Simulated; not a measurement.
Task: a geometry optimisation of C3H10Sn, SMILES C[CH2][SnH2][CH3], with the Python package of the program (0.2.0). Give the script and its output. Use: Hartree-Fock, def2-SVP basis, multiplicity 1.

| atom | x (Å) | y (Å) | z (Å) |
| --- | --- | --- | --- |
| C | -0.7276 | 2.2414 | -0.0136 |
| C | -0.9326 | 0.7410 | 0.0423 |
| Sn | 0.9171 | -0.4159 | -0.0480 |
| C | 0.5633 | -2.5540 | 0.0315 |
| H | -1.6896 | 2.7487 | 0.0331 |
| H | -0.1209 | 2.5843 | 0.8201 |
| H | -0.2324 | 2.5342 | -0.9347 |
| H | -1.4487 | 0.4716 | 0.9627 |
| H | -1.5653 | 0.4228 | -0.7850 |
| H | 1.7785 | -0.0326 | -1.4400 |
| H | 1.9540 | 0.0357 | 1.1961 |
| H | 1.4993 | -3.0950 | -0.0259 |
| H | 0.0682 | -2.8201 | 0.9580 |
| H | -0.0633 | -2.8620 | -0.7967 |

`opt_c3h10sn.py`:
```python
"""Minimum-energy structure of C3H10Sn."""

import dft as az
from ase import Atoms
import numpy as np


def main() -> None:
    atoms = Atoms(["C", "C", "Sn", "C", "H", "H", "H", "H", "H", "H", "H", "H", "H", "H"], positions=[
        [-0.7276, 2.2414, -0.0136],
        [-0.9326, 0.741, 0.0423],
        [0.9171, -0.4159, -0.048],
        [0.5633, -2.554, 0.0315],
        [-1.6896, 2.7487, 0.0331],
        [-0.1209, 2.5843, 0.8201],
        [-0.2324, 2.5342, -0.9347],
        [-1.4487, 0.4716, 0.9627],
        [-1.5653, 0.4228, -0.785],
        [1.7785, -0.0326, -1.44],
        [1.954, 0.0357, 1.1961],
        [1.4993, -3.095, -0.0259],
        [0.0682, -2.8201, 0.958],
        [-0.0633, -2.862, -0.7967],
    ])
    c3h10sn = az.Crystal.molecule_from_ase(atoms)

    job = (
        c3h10sn.calculation()
        .basis(gaussian="def2-SVP")
        .functional("hf")
    )
    symbols = [site.symbol for site in c3h10sn.cartesian_sites]
    start = np.array([site.position_ang for site in c3h10sn.cartesian_sites], dtype=float)
    def progress(event):
        if event["event"] == "relax_step":
            row = event["data"]
            print(f"step {row['step']:3d}  E = {row['lagrangian_ev']:.6f} eV  max force {row['allowed_force_max_ev_ang']:.4f} eV/A")


    data = job.relax(force_tolerance=0.02).session().plan().execute(on_event=progress).report
    end = np.array(data["positions_ang"])

    print("reference energy %16.6f eV" % data["reference_energy_ev"])
    print("total energy     %16.6f eV" % data["free_energy_ev"])
    print("occupied (up, down):", data["n_occupied"], " virtual:", data["n_virtual"], " frozen:", data["n_frozen"])

    print("final positions (A) and the move of each atom")
    for symbol, xyz, old in zip(symbols, end, start):
        print(f"{symbol:2s} {xyz[0]:10.5f} {xyz[1]:10.5f} {xyz[2]:10.5f}   {np.linalg.norm(xyz - old):7.4f}")

    charges = data["charge_distribution"]
    print("dipole moment", round(4.803205 * float(np.linalg.norm(charges["dipole_moment_e_ang"])), 3), "D")
    print("Mulliken:", [(s, round(q, 3)) for s, q in zip(symbols, charges["mulliken_charges_e"])])
    with open("c3h10sn_opt.xyz", "w") as handle:
        handle.write(f"{len(symbols)}\nrelaxed C3H10Sn\n")
        handle.writelines(f"{s:2s} {x:11.6f} {y:11.6f} {z:11.6f}\n" for s, (x, y, z) in zip(symbols, end))


if __name__ == "__main__":
    main()
```

```console
$ python opt_c3h10sn.py
step   1  E = -9052.026870 eV  max force 0.6283 eV/A
step   2  E = -9052.037432 eV  max force 0.5172 eV/A
step   3  E = -9052.078848 eV  max force 0.0820 eV/A
step   4  E = -9052.079137 eV  max force 0.0406 eV/A
step   5  E = -9052.079529 eV  max force 0.0302 eV/A
step   6  E = -9052.079569 eV  max force 0.0081 eV/A
reference energy     -9052.079569 eV
total energy         -9052.079569 eV
occupied (up, down): [25, 25]  virtual: [93, 93]  frozen: 0
final positions (A) and the move of each atom
C    -0.73667    2.24011   -0.01208    0.0093
C    -0.90442    0.72024    0.04113    0.0350
Sn    0.95088   -0.41124   -0.05170    0.0343
C     0.54993   -2.53793    0.03186    0.0209
H    -1.70290    2.74914    0.03824    0.0143
H    -0.13246    2.60925    0.81993    0.0275
H    -0.24950    2.56066   -0.93591    0.0315
H    -1.41837    0.42695    0.96003    0.0540
H    -1.53495    0.37872   -0.78371    0.0535
H     1.77867   -0.03784   -1.51184    0.0720
H     1.96318    0.03633    1.26420    0.0687
H     1.48043   -3.10450   -0.01723    0.0228
H     0.03883   -2.79168    0.96153    0.0410
H    -0.08267   -2.83813   -0.80456    0.0317
dipole moment 0.824 D
Mulliken: [('C', -0.035), ('C', -0.4), ('Sn', 0.807), ('C', -0.399), ('H', 0.032), ('H', 0.034), ('H', 0.034), ('H', 0.056), ('H', 0.056), ('H', -0.182), ('H', -0.182), ('H', 0.062), ('H', 0.06), ('H', 0.059)]
```

It writes `c3h10sn_opt.xyz`:
```text
14
relaxed C3H10Sn
C    -0.736669    2.240114   -0.012079
C    -0.904418    0.720243    0.041129
Sn    0.950881   -0.411244   -0.051704
C     0.549930   -2.537927    0.031864
H    -1.702901    2.749144    0.038244
H    -0.132458    2.609252    0.819931
H    -0.249498    2.560663   -0.935915
H    -1.418367    0.426953    0.960029
H    -1.534945    0.378723   -0.783707
H     1.778673   -0.037843   -1.511842
H     1.963176    0.036332    1.264205
H     1.480435   -3.104495   -0.017230
H     0.038829   -2.791685    0.961534
H    -0.082668   -2.838130   -0.804560
```

Total energies depend on the basis set; only differences at equal settings carry meaning. The end point is the stationary point reached from this start; no frequency run checks that it is a minimum, and the basis set is modest. def2 sets replace the cores of elements past krypton by effective core potentials. Hardware and time: 28 s on 1 thread of Arm Neoverse V2, with other jobs on the host, peak memory 0.34 GiB.

(Lines on the test bed's own set-up are left out of the output.)
